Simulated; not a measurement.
# HfAu3: one candidate of a structure search

The task: take a trial cell of HfAu3 to zero force and stress.

Method: DFT PBE, scalar-relativistic, plane waves, PAW.

### Step 1. The structure to begin with

Symmetry: Im-3m, No. 229, cubic system. The conventional cell has a = 4.613 Å, b = 4.613 Å, c = 4.613 Å, α = 90.00°, β = 90.00°, γ = 90.00°. Around Hf (site symmetry m-3m) lie 6 Au at 2.31 Å. Around Au (site symmetry 4/mmm) lie 2 Hf at 2.31 Å and 4 Au at 2.31 Å.

As a file:

```xyz
4
Lattice="-2.3066 2.3066 2.3066 2.3066 -2.3066 2.3066 2.3066 2.3066 -2.3066" Properties=species:S:1:pos:R:3 pbc="T T T"
Hf    0.0000    0.0000    0.0000
Au    2.3066    0.0000    0.0000
Au    0.0000    2.3066    0.0000
Au    0.0000    0.0000    2.3066
```

The cell is invented: random cell by space group and Wyckoff sites (Im-3m, No. 229). The dimensions are guesses.

### Step 2. The guess as it stands, on a coarse mesh

Contents of input.yaml:

```yaml
crystal:
  lattice:
    - [-2.30659853, 2.30659853, 2.30659853]
    - [2.30659853, -2.30659853, 2.30659853]
    - [2.30659853, 2.30659853, -2.30659853]
  atoms:
    - { symbol: Hf, position: [0.0, 0.0, 0.0] }
    - { symbol: Au, position: [0.0, 0.5, 0.5] }
    - { symbol: Au, position: [0.5, 0.0, 0.5] }
    - { symbol: Au, position: [0.5, 0.5, 0.0] }
basis:
  ecutwfc: 420
kpoints:
  mp_grid: { grid: [6, 6, 6] }
hamiltonian:
  xc: pbe
scf:
  occupations: { method: gaussian, width: 0.1 }
  lower_state_search: "off"
output:
  forces: true
  stress: true
  eigenvalues: true
```

On the command line:

```bash
$ dft run input.yaml --threads 1 --pin off --max-ram 2048MiB --backend cpu --events-out ev --progress --plain --runs-dir out
```

The log of the run, shortened:

```text
[...]
SCF converged after 7 iterations
Free energy (F): -55152.495268 eV
[...]
E sigma→0 (E₀):  -55152.491036 eV
Entropy (-TS):   -0.008462 eV (-2.116 meV/atom)
Fermi energy:    34.522408 eV
[...]
--- Forces (eV/Å), atoms counted from 1 ---
  atom   1  Hf    -0.00000000     0.00000000     0.00000000
  atom   2  Au     0.00000000    -0.00000000     0.00000000
  atom   3  Au     0.00000000    -0.00000000    -0.00000000
  atom   4  Au     0.00000000    -0.00000000    -0.00000000
[...]
--- Stress (GPa, compression-positive) ---
      247.379472       0.000000       0.000000
       -0.000000     247.379472       0.000000
        0.000000      -0.000000     247.379472
  P = ⅓ Tr σ = 247.3795 GPa (2473.795 kbar)
--- Band table (eV; the first three rows and the last of 16) ---
[...]
```

Run time: 2.5 s. Hardware: 1 thread of Arm Neoverse V2, shared host; peak memory 0.33 GiB.

Read-out: pressure 247.4 GPa, largest force 0.00 eV/Å, gap on this mesh none (metal). A cheap, loose relaxation comes first.

### Step 3. A loose first relaxation

input.yaml, as its differences from that of step 2:

```diff
@@ -23 +23,6 @@
   eigenvalues: true
+relax:
+  adjacent_minimum: "off"
+  f_tol: 0.04
+  max_steps: 70
+  cell: { stress_tol: 0.4 }
```

On the command line:

```bash
$ dft run input.yaml --threads 1 --pin off --max-ram 2048MiB --backend cpu --events-out ev --progress --plain --runs-dir out
```

The log of the run:

```text
Warning: RAYON_NUM_THREADS=1 ignored (pool sized by the plan → 1); use --threads N
Engine: dft, aarch64-unknown-linux-gnu
Pseudopotentials: kind: paw
Pseudopotential: Hf, paw, valence charge 26, recommended cutoff 420 eV (normal), Hf.paw
Pseudopotential: Au, paw, valence charge 19, recommended cutoff 420 eV (normal), Au.paw
Functional definition: PBE
  parameter kappa = 0.804
  parameter beta = 0.06672455060314922
  exchange = pbe_x(kappa = kappa, mu = beta*pi^2/3)
  correlation = pbe_c(beta = beta)
Crystal: 4 atoms, lattice volume = 49.088 Å³
Basis set: ecut = 420 eV, 959 PW (Γ), exchange–correlation on 54×54×54 points (8 copies of the dense FFT grid, shifted against one another)
Bands: 50, of which v1, the nominal top of the filled ones, is band 42 counted from 1 (41 counted from 0)
Symmetry: 48 space group operations
Space group: Im-3m (ITA 229), of the structure as read, at distance tolerance 3.7e-5 Å
k-points: 16 of 216
Non-local potential: Hf, projectors of the file, l = 0: 3, l = 1: 2, l = 2: 2, l = 3: 3
Non-local potential: Au, projectors of the file, l = 0: 3, l = 1: 2, l = 2: 2, l = 3: 1
PAW form: soft (Blöchl's): semilocal exchange-correlation on the pseudo side does not see the compensation charge
PAW one-centre angular grid: Hf, 590 points (default); XC on 64 Gauss nodes
PAW one-centre angular grid: Au, 590 points (default); XC on 64 Gauss nodes
Initial density: superposition of atomic densities (neutral atoms: chi_scale 0, normalization atom), corrected by the library's trained network
Initial wavefunctions: pseudopotential atomic-orbital guess
Functional: x = pbe(κ = 0.804, μ = 0.2195149727645171), c = pbe(β = 0.06672455060314922)
SCF iter   1: F=—  HF=-55152.502717 eV  |F-HF|=—  |Δ(HF+E_count)|=         —  Δρ=6.88e-3  dr2=8.17e-3  ethr=1.77e-3  ⟨swp⟩=6.2  Hψ=2717  notcnv=0
preconditioner: auto → Resta (q_TF=auto, 2.978 Å⁻¹)  ε∞=6.9  [insulator: Δε(μ)=0.164 eV  Ē_g=16.520 eV  σ=0.100 eV  W_gap=0.65  n_scr=18 (ndim 8)  ℏωp=40.0 eV  f_vac=0.000  D(μ)=1.67/eV (n_scr^D=12)  ε∞_Penn≈6.9]
SCF iter   2: F=—  HF=-55152.492834 eV  |F-HF|=—  |Δ(HF+E_count)|=   9.88e-3  Δρ=3.89e-3  dr2=2.64e-3  ethr=9.84e-6  ⟨swp⟩=2.0  Hψ=1317  notcnv=0  defer=1
SCF iter   3: F=—  HF=-55152.495315 eV  |F-HF|=—  |Δ(HF+E_count)|=   2.48e-3  Δρ=4.71e-4  dr2=6.36e-5  ethr=3.17e-6  ⟨swp⟩=2.0  Hψ=1326  notcnv=0  defer=1
SCF iter   4: F=—  HF=-55152.495272 eV  |F-HF|=—  |Δ(HF+E_count)|=   4.30e-5  Δρ=2.49e-4  dr2=2.10e-5  ethr=7.66e-8  ⟨swp⟩=2.2  Hψ=1364  notcnv=0  defer=1
SCF iter   5: F=—  HF=-55152.495268 eV  |F-HF|=—  |Δ(HF+E_count)|=   3.83e-6  Δρ=1.15e-4  dr2=3.53e-6  ethr=2.53e-8  ⟨swp⟩=2.0  Hψ=1359  notcnv=0  defer=1
SCF iter   6: F=—  HF=-55152.495268 eV  |F-HF|=—  |Δ(HF+E_count)|=   5.07e-7  Δρ=2.92e-5  dr2=4.06e-7  ethr=4.26e-9  ⟨swp⟩=2.0  Hψ=1355  notcnv=0  defer=1
SCF iter   7: F=-55152.495268 eV  HF=-55152.495268 eV  |F-HF|=2.01e-9  |Δ(HF+E_count)|=   4.75e-8  Δρ=7.73e-6  dr2=2.14e-8  ethr=1.20e-10  ⟨swp⟩=8.2  Hψ=3253  notcnv=0
SCF 1 converged in 7 iterations: F = -55152.495268 eV  dr2 = 2.14e-8
relax step   1: F+E_penalty+E_count = -55152.49526759 eV  Δ(F+E_penalty+E_count) = +0.000e0 eV  max|allowed force component| = 2.135e-29 eV/Å  Δτ_max = 0.0000 Å  P = +247.379 GPa  Ω = 49.088 Å³  (7 SCF iters, dr2 threshold 1.00e-7 eV, accepted)
Crystal: 4 atoms, lattice volume = 56.623 Å³
Basis set: ecut = 420 eV, 1061 PW (Γ), exchange–correlation on 54×54×54 points (8 copies of the dense FFT grid, shifted against one another)
Initial density: handed on by an earlier stage of this run
Initial wavefunctions: those handed on with the density
iter 1 solved again at ethr=2.50e-3 eV; its pass at ethr=3.10e-3 eV (dr2=2.07e0 eV) is discarded
SCF iter   1: F=—  HF=-55161.563298 eV  |F-HF|=—  |Δ(HF+E_count)|=         —  Δρ=3.97e-2  dr2=2.08e0  ethr=2.50e-3  ⟨swp⟩=1.3  Hψ=4206  notcnv=0
preconditioner: auto → Kerker (q_TF=auto, 2.908 Å⁻¹)  [metal: Δε(μ)=0.023 eV  Ē_g=15.240 eV  σ=0.100 eV  W_gap=0.13  n_scr=18 (ndim 8)  ℏωp=37.3 eV  f_vac=0.000  D(μ)=2.08/eV (n_scr^D=12)]
SCF iter   2: F=—  HF=-55161.201257 eV  |F-HF|=—  |Δ(HF+E_count)|=   3.62e-1  Δρ=1.88e-2  dr2=4.39e-1  ethr=2.50e-3  ⟨swp⟩=2.2  Hψ=958  notcnv=0
preconditioner: auto → Resta (q_TF=auto, 2.908 Å⁻¹)  ε∞=6.9  [insulator: Δε(μ)=0.169 eV  Ē_g=15.329 eV  σ=0.100 eV  W_gap=0.57  n_scr=18 (ndim 8)  ℏωp=37.3 eV  f_vac=0.000  D(μ)=1.45/eV (n_scr^D=12)  ε∞_Penn≈6.9]
SCF iter   3: F=—  HF=-55161.103761 eV  |F-HF|=—  |Δ(HF+E_count)|=   9.75e-2  Δρ=8.98e-3  dr2=8.40e-2  ethr=5.29e-4  ⟨swp⟩=2.1  Hψ=1511  notcnv=0  defer=41
SCF iter   4: F=—  HF=-55161.038808 eV  |F-HF|=—  |Δ(HF+E_count)|=   6.50e-2  Δρ=3.23e-3  dr2=7.78e-3  ethr=1.01e-4  ⟨swp⟩=2.1  Hψ=1486  notcnv=0  defer=44
SCF iter   5: F=—  HF=-55161.040175 eV  |F-HF|=—  |Δ(HF+E_count)|=   1.37e-3  Δρ=1.41e-3  dr2=8.87e-4  ethr=9.38e-6  ⟨swp⟩=2.0  Hψ=1418  notcnv=0  defer=43
SCF iter   6: F=—  HF=-55161.039980 eV  |F-HF|=—  |Δ(HF+E_count)|=   1.95e-4  Δρ=2.09e-4  dr2=4.39e-5  ethr=1.07e-6  ⟨swp⟩=2.0  Hψ=1201  notcnv=0  defer=43
SCF iter   7: F=—  HF=-55161.039983 eV  |F-HF|=—  |Δ(HF+E_count)|=   3.05e-6  Δρ=5.52e-5  dr2=1.69e-6  ethr=5.29e-8  ⟨swp⟩=2.5  Hψ=1385  notcnv=0  defer=43
SCF iter   8: F=-55161.039983 eV  HF=-55161.039983 eV  |F-HF|=6.32e-8  |Δ(HF+E_count)|=   1.23e-7  Δρ=1.06e-5  dr2=3.78e-8  ethr=4.82e-10  ⟨swp⟩=11.1  Hψ=4308  notcnv=0
SCF 2 converged in 8 iterations: F = -55161.039983 eV  dr2 = 3.78e-8
relax step   2: F+E_penalty+E_count = -55161.03998292 eV  Δ(F+E_penalty+E_count) = -8.545e0 eV  max|allowed force component| = 1.815e-29 eV/Å  Δτ_max = 0.0000 Å  P = +129.101 GPa  Ω = 56.623 Å³  energy of the carried Pulay correction = -1.110e-2 eV  (8 SCF iters, dr2 threshold 4.00e-7 eV, accepted)
Crystal: 4 atoms, lattice volume = 64.892 Å³
Basis set: ecut = 420 eV, 1253 PW (Γ), exchange–correlation on 54×54×54 points (8 copies of the dense FFT grid, shifted against one another)
iter 1 solved again at ethr=2.86e-3 eV; its pass at ethr=3.10e-3 eV (dr2=2.37e0 eV) is discarded
SCF iter   1: F=—  HF=-55166.304531 eV  |F-HF|=—  |Δ(HF+E_count)|=         —  Δρ=3.95e-2  dr2=2.38e0  ethr=2.86e-3  ⟨swp⟩=1.2  Hψ=4102  notcnv=0
preconditioner: auto → Kerker (q_TF=auto, 2.843 Å⁻¹)  [metal: Δε(μ)=0.018 eV  Ē_g=14.266 eV  σ=0.100 eV  W_gap=0.10  n_scr=18 (ndim 8)  ℏωp=34.8 eV  f_vac=0.000  D(μ)=1.56/eV (n_scr^D=12)]
SCF iter   2: F=—  HF=-55165.860038 eV  |F-HF|=—  |Δ(HF+E_count)|=   4.44e-1  Δρ=1.75e-2  dr2=4.77e-1  ethr=2.86e-3  ⟨swp⟩=2.2  Hψ=1052  notcnv=0
SCF iter   3: F=—  HF=-55165.755929 eV  |F-HF|=—  |Δ(HF+E_count)|=   1.04e-1  Δρ=7.31e-3  dr2=4.29e-2  ethr=5.75e-4  ⟨swp⟩=2.1  Hψ=1525  notcnv=0  defer=41
SCF iter   4: F=—  HF=-55165.731680 eV  |F-HF|=—  |Δ(HF+E_count)|=   2.42e-2  Δρ=4.17e-3  dr2=8.02e-3  ethr=5.17e-5  ⟨swp⟩=2.1  Hψ=1461  notcnv=0  defer=41
SCF iter   5: F=—  HF=-55165.731875 eV  |F-HF|=—  |Δ(HF+E_count)|=   1.95e-4  Δρ=1.04e-3  dr2=1.07e-3  ethr=9.67e-6  ⟨swp⟩=2.0  Hψ=1403  notcnv=0  defer=41
SCF iter   6: F=—  HF=-55165.731655 eV  |F-HF|=—  |Δ(HF+E_count)|=   2.20e-4  Δρ=3.36e-4  dr2=6.47e-5  ethr=1.29e-6  ⟨swp⟩=2.0  Hψ=1320  notcnv=0  defer=41
SCF iter   7: F=—  HF=-55165.731610 eV  |F-HF|=—  |Δ(HF+E_count)|=   4.50e-5  Δρ=6.97e-5  dr2=4.28e-6  ethr=7.79e-8  ⟨swp⟩=2.1  Hψ=1363  notcnv=0  defer=41
SCF iter   8: F=—  HF=-55165.731610 eV  |F-HF|=—  |Δ(HF+E_count)|=   7.16e-8  Δρ=2.85e-5  dr2=8.73e-7  ethr=5.15e-9  ⟨swp⟩=2.0  Hψ=1107  notcnv=0  defer=41
SCF iter   9: F=-55165.731609 eV  HF=-55165.731609 eV  |F-HF|=8.49e-8  |Δ(HF+E_count)|=   2.16e-7  Δρ=1.04e-5  dr2=9.16e-8  ethr=4.82e-10  ⟨swp⟩=10.2  Hψ=3535  notcnv=0
SCF 3 converged in 9 iterations: F = -55165.731609 eV  dr2 = 9.16e-8
relax step   3: F+E_penalty+E_count = -55165.73160941 eV  Δ(F+E_penalty+E_count) = -4.692e0 eV  max|allowed force component| = 2.265e-29 eV/Å  Δτ_max = 0.0000 Å  P = +60.510 GPa  Ω = 64.892 Å³  energy of the carried Pulay correction = -2.160e-2 eV  (9 SCF iters, dr2 threshold 4.00e-7 eV, accepted)
[... 15 lines left out ...]
relax step   4: F+E_penalty+E_count = -55167.88054622 eV  Δ(F+E_penalty+E_count) = -2.149e0 eV  max|allowed force component| = 2.078e-29 eV/Å  Δτ_max = 0.0000 Å  P = +19.815 GPa  Ω = 73.929 Å³  energy of the carried Pulay correction = -3.150e-2 eV  (9 SCF iters, dr2 threshold 4.00e-7 eV, accepted)
[... 13 lines left out ...]
relax step   5: F+E_penalty+E_count = -55168.21350818 eV  Δ(F+E_penalty+E_count) = -3.330e-1 eV  max|allowed force component| = 2.119e-29 eV/Å  Δτ_max = 0.0000 Å  P = -6.412 GPa  Ω = 82.982 Å³  energy of the carried Pulay correction = -4.010e-2 eV  (8 SCF iters, dr2 threshold 4.00e-7 eV, accepted)
[... 13 lines left out ...]
relax step   6: F+E_penalty+E_count = -55168.26526102 eV  Δ(F+E_penalty+E_count) = -5.175e-2 eV  max|allowed force component| = 2.090e-29 eV/Å  Δτ_max = 0.0000 Å  P = -0.122 GPa  Ω = 80.571 Å³  energy of the carried Pulay correction = -3.792e-2 eV  (7 SCF iters, dr2 threshold 4.00e-7 eV, accepted)
[... 15 lines left out ...]
relax step   7: F+E_penalty+E_count = -55168.66453202 eV  Δ(F+E_penalty+E_count) = -3.993e-1 eV  max|allowed force component| = 2.301e-29 eV/Å  Δτ_max = 0.0000 Å  P = +8.216 GPa  Ω = 80.571 Å³  stress off target by 8.22e0 GPa  SCF on the basis re-selected at this cell (its energy is not comparable with the rows above)  (9 SCF iters)
[... 14 lines left out ...]
relax step   8: F+E_penalty+E_count = -55168.77188119 eV  Δ(F+E_penalty+E_count) = -1.073e-1 eV  max|allowed force component| = 1.452e-28 eV/Å  Δτ_max = 0.0000 Å  P = +3.197 GPa  Ω = 83.667 Å³  energy of the carried Pulay correction = -1.217e-3 eV  (8 SCF iters, dr2 threshold 4.00e-7 eV, accepted)
[... 13 lines left out ...]
relax step   9: F+E_penalty+E_count = -55168.79373124 eV  Δ(F+E_penalty+E_count) = -2.185e-2 eV  max|allowed force component| = 4.089e-29 eV/Å  Δτ_max = 0.0000 Å  P = +0.348 GPa  Ω = 85.765 Å³  energy of the carried Pulay correction = -2.134e-3 eV  (7 SCF iters, dr2 threshold 4.00e-7 eV, accepted)
Basis set: ecut = 420 eV, 1721 PW (Γ), exchange–correlation on 72×72×72 points (8 copies of the dense FFT grid, shifted against one another)
iter 1 solved again at ethr=3.36e-8 eV; its pass at ethr=3.10e-3 eV (dr2=2.79e-5 eV) is discarded
SCF iter   1: F=—  HF=-55168.794502 eV  |F-HF|=—  |Δ(HF+E_count)|=         —  Δρ=4.17e-4  dr2=5.41e-6  ethr=3.36e-8  ⟨swp⟩=3.3  Hψ=4498  notcnv=0
preconditioner: auto → Resta (q_TF=auto, 2.713 Å⁻¹)  ε∞=9.2  [insulator: Δε(μ)=0.150 eV  Ē_g=9.976 eV  σ=0.100 eV  W_gap=0.71  n_scr=18 (ndim 8)  ℏωp=28.6 eV  f_vac=0.000  D(μ)=2.56/eV (n_scr^D=18)  ε∞_Penn≈9.2]
SCF iter   2: F=—  HF=-55168.795140 eV  |F-HF|=—  |Δ(HF+E_count)|=   6.38e-4  Δρ=2.12e-4  dr2=1.51e-6  ethr=6.51e-9  ⟨swp⟩=2.0  Hψ=1306  notcnv=0
SCF iter   3: F=—  HF=-55168.795334 eV  |F-HF|=—  |Δ(HF+E_count)|=   1.94e-4  Δρ=7.32e-5  dr2=2.41e-7  ethr=1.82e-9  ⟨swp⟩=2.3  Hψ=1349  notcnv=0
SCF iter   4: F=—  HF=-55168.795360 eV  |F-HF|=—  |Δ(HF+E_count)|=   2.55e-5  Δρ=5.58e-6  dr2=4.98e-9  ethr=2.90e-10  ⟨swp⟩=2.1  Hψ=1390  notcnv=0
SCF iter   5: F=-55168.795360 eV  HF=-55168.795360 eV  |F-HF|=1.40e-9  |Δ(HF+E_count)|=   1.08e-7  Δρ=1.37e-6  dr2=9.47e-10  ethr=3.08e-12  ⟨swp⟩=4.3  Hψ=2793  notcnv=0
SCF 10 converged in 5 iterations: F = -55168.795360 eV  dr2 = 9.47e-10
relax step  10: F+E_penalty+E_count = -55168.79535966 eV  Δ(F+E_penalty+E_count) = -1.628e-3 eV  max|allowed force component| = 2.920e-29 eV/Å  Δτ_max = 0.0000 Å  P = +0.317 GPa  Ω = 85.765 Å³  stress off target by 3.17e-1 GPa  SCF on the basis re-selected at this cell (its energy is not comparable with the rows above)  (5 SCF iters)
basis re-selected at this cell: Δ(F+E_penalty+E_count) = -1.628e-3 eV, ΔP = -0.031 GPa vs the last step (what re-selecting the basis moved, of the pressure what is left beyond the Pulay correction that the steps carried, after the strain that the cell walked since its last selection, with what the two solves' SCF thresholds leave and, on support functions, any second-order correction that the steps lacked; it is no measure of the basis error at this ecutwfc). The dense FFT grid was sized anew with the basis: this SCF ran on 36×36×36 points, the steps before it on 32×32×32, so part of this shift can come from that change (see relax.cell in the input reference). This SCF's stress stands 3.17e-1 GPa from its target on what of the cell is left free (relax.cell.stress_tol is 4.00e-1 GPa) and its largest allowed force component is 2.92e-29 eV/Å (relax.f_tol is 4.00e-2 eV/Å): within both
SCF converged after 5 iterations
Free energy (F): -55168.795360 eV
Harris-Foulkes:  -55168.795360 eV  (|F-HF|=1.40e-9)
Internal energy: -55168.782575 eV  (E = F + TS)
E sigma→0 (E₀):  -55168.788968 eV
Entropy (-TS):   -0.012784 eV (-3.196 meV/atom)
Fermi energy:    17.292962 eV
--- Per-component energies (eV) ---
  E_band       = -901.784366
  E_kinetic    = 2232.728686
  E_local      = -11723.398488  (includes V_loc(G=0)·N_el)
  E_nonlocal   = -1028.288448
  E_hartree    = 5182.953831
  E_xc         = -983.638946
  E_vxc        = -1091.071943  (∫ρ·V_xc dr)
  E_paw        = -36044.103308  (= ΣΔE_a)
  E_vpaw       = 342.334382  (= ΣTr[D̂ρ^β])
  E_aug_tail   = 0.004290  (compensation charges beyond the density's cutoff)
  E_ewald      = -12805.040193
  E_smearing   = -0.012784  (= −TS)
  E_closure    = -0.000000  (closes the sum)
  Σ components = -55168.795360   (vs F -55168.795360, Δ=0.00e0)
--- Forces (eV/Å), atoms counted from 1 ---
  atom   1  Hf    -0.00000000     0.00000000    -0.00000000
  atom   2  Au    -0.00000000    -0.00000000    -0.00000000
  atom   3  Au     0.00000000    -0.00000000    -0.00000000
  atom   4  Au     0.00000000    -0.00000000     0.00000000
  max |Σ_I F_I| component: 1.00e-28 eV/Å
--- Stress (GPa, compression-positive) ---
        0.317048       0.000000       0.000000
        0.000000       0.317048       0.000000
       -0.000000       0.000000       0.317048
  P = ⅓ Tr σ = 0.3170 GPa (3.170 kbar)
--- Band table (eV; the first three rows and the last of 16) ---
  k-point 0: bands = ["-88.6488", "-88.6382", "-88.6382", "-46.2002", "-40.2352", "-40.2352", "-40.2352", "-40.0667", "-40.0667", "-40.0667", "-39.8922", "-39.8922", "-39.8922", "-14.7951", "-14.7951", "-14.7951", "3.8176", "3.8370", "3.8370", "3.8370", "3.8533", "3.8533", "3.8533", "8.7511", "10.9479", "10.9479", "10.9479", "10.9760", "10.9760", "11.5102", "12.1155", "12.1155", "13.4066", "13.4066", "13.4066", "14.2264", "14.2264", "14.2264", "15.8518", "19.0423", "19.0423", "19.2416", "19.2416", "19.2416", "19.8049", "19.8049", "19.8049", "20.7987", "20.7987", "20.7987"]
  k-point 1: bands = ["-88.6482", "-88.6388", "-88.6382", "-46.2005", "-40.2351", "-40.2348", "-40.2348", "-40.0667", "-40.0552", "-40.0550", "-39.9041", "-39.9039", "-39.8923", "-14.7998", "-14.7987", "-14.7956", "3.8173", "3.8367", "3.8368", "3.8369", "3.8513", "3.8515", "3.8530", "9.0960", "11.0680", "11.0888", "11.1093", "11.1612", "11.1722", "11.5854", "12.1509", "12.2814", "13.2860", "13.3042", "13.3115", "14.0449", "14.1387", "14.1522", "15.2924", "17.0141", "18.2586", "18.3812", "18.8755", "19.1732", "19.3725", "20.0097", "20.7680", "20.8086", "21.4923", "21.8599"]
  k-point 2: bands = ["-88.6466", "-88.6404", "-88.6382", "-46.2010", "-40.2350", "-40.2342", "-40.2341", "-40.0668", "-40.0238", "-40.0231", "-39.9366", "-39.9358", "-39.8924", "-14.8092", "-14.8060", "-14.7967", "3.8168", "3.8361", "3.8364", "3.8368", "3.8475", "3.8479", "3.8524", "10.0028", "11.2873", "11.4501", "11.5291", "11.5645", "11.7339", "11.8076", "12.4381", "12.5794", "12.8879", "13.0000", "13.1090", "13.5838", "14.0116", "14.0789", "14.2081", "14.8348", "17.2148", "17.5219", "17.6635", "18.6395", "19.0402", "19.2743", "20.6861", "21.8212", "23.0075", "23.6200"]
  k-point 15: bands = ["-88.6452", "-88.6452", "-88.6347", "-46.2001", "-40.2358", "-40.2358", "-40.2358", "-40.0661", "-40.0661", "-40.0661", "-39.8923", "-39.8923", "-39.8923", "-14.7982", "-14.7982", "-14.7982", "3.8159", "3.8381", "3.8381", "3.8381", "3.8528", "3.8528", "3.8528", "10.8238", "10.8238", "10.9537", "11.2430", "11.6160", "11.6160", "11.6160", "11.7844", "11.7844", "13.1673", "13.1673", "13.1673", "14.1568", "14.1568", "14.1568", "15.9416", "15.9416", "15.9416", "16.8378", "16.8378", "19.1796", "19.5166", "19.5166", "19.5166", "22.9353", "22.9353", "25.0119"]
--- Relaxed structure (8 steps of the walk, 8 accepted, 2 SCFs on fresh bases) ---
  F+E_penalty+E_count = -55168.79535966 eV   max|allowed force component| = 2.920e-29 eV/Å   (the final SCF, on the basis selected at the relaxed cell)
  cell:  # Å, volume = 85.7652 Å³
    - [-2.7781163491784384, 2.7781163491784384, 2.7781163491784384]
    - [2.7781163491784384, -2.7781163491784384, 2.7781163491784384]
    - [2.7781163491784384, 2.7781163491784384, -2.7781163491784384]
  atoms:
    - { symbol: Hf, position: [-1.0328347941005416e-35, 2.7179862949802634e-36, 3.5225102444031426e-35] }
    - { symbol: Au, position: [9.060173289458275e-35, 0.5, 0.5] }
    - { symbol: Au, position: [0.5, 2.9326793985810707e-34, 0.5] }
    - { symbol: Au, position: [0.5, 0.5, 7.876212115043177e-34] }
```

It took 30 s on 1 thread of Arm Neoverse V2, shared host; peak memory 0.39 GiB.

Step by step:

| step | energy from step 1 (eV/cell) | largest force component (eV/Å) | pressure (GPa) | volume (Å³) |
| --- | --- | --- | --- | --- |
| 1 | 0.0000 | 0.0000 | 247.38 | 49.09 |
| 2 | -8.5447 | 0.0000 | 129.10 | 56.62 |
| 3 | -13.2363 | 0.0000 | 60.51 | 64.89 |
| 4 | -15.3853 | 0.0000 | 19.82 | 73.93 |
| 5 | -15.7182 | 0.0000 | -6.41 | 82.98 |
| 6 | -15.7700 | 0.0000 | -0.12 | 80.57 |
| 7 | -16.1693 | 0.0000 | 8.22 | 80.57 |
| 8 | -16.2766 | 0.0000 | 3.20 | 83.67 |
| 9 | -16.2985 | 0.0000 | 0.35 | 85.77 |
| 10 | -16.3001 | 0.0000 | 0.32 | 85.77 |

Step 1 is the start. Steps 7, 10 each repeat the geometry before them on a plane-wave basis chosen anew, so the energy can jump there without any move.

Lengths and angles in the start's conventional setting:

|  | before | after | change |
| --- | --- | --- | --- |
| a (Å) | 4.613 | 5.556 | +20.4 % |
| b (Å) | 4.613 | 5.556 | +20.4 % |
| c (Å) | 4.613 | 5.556 | +20.4 % |
| volume (Å³/atom) | 12.27 | 21.44 | +74.7 % |
| shortest distance (Å) | 2.307 | 2.778 | +20.4 % |
| space group (0.01 Å) | Im-3m | Im-3m | same |

The run keeps the 48 symmetry operations of the start, so it could not have lowered the symmetry.

(Part 1 of 2 ends here.)
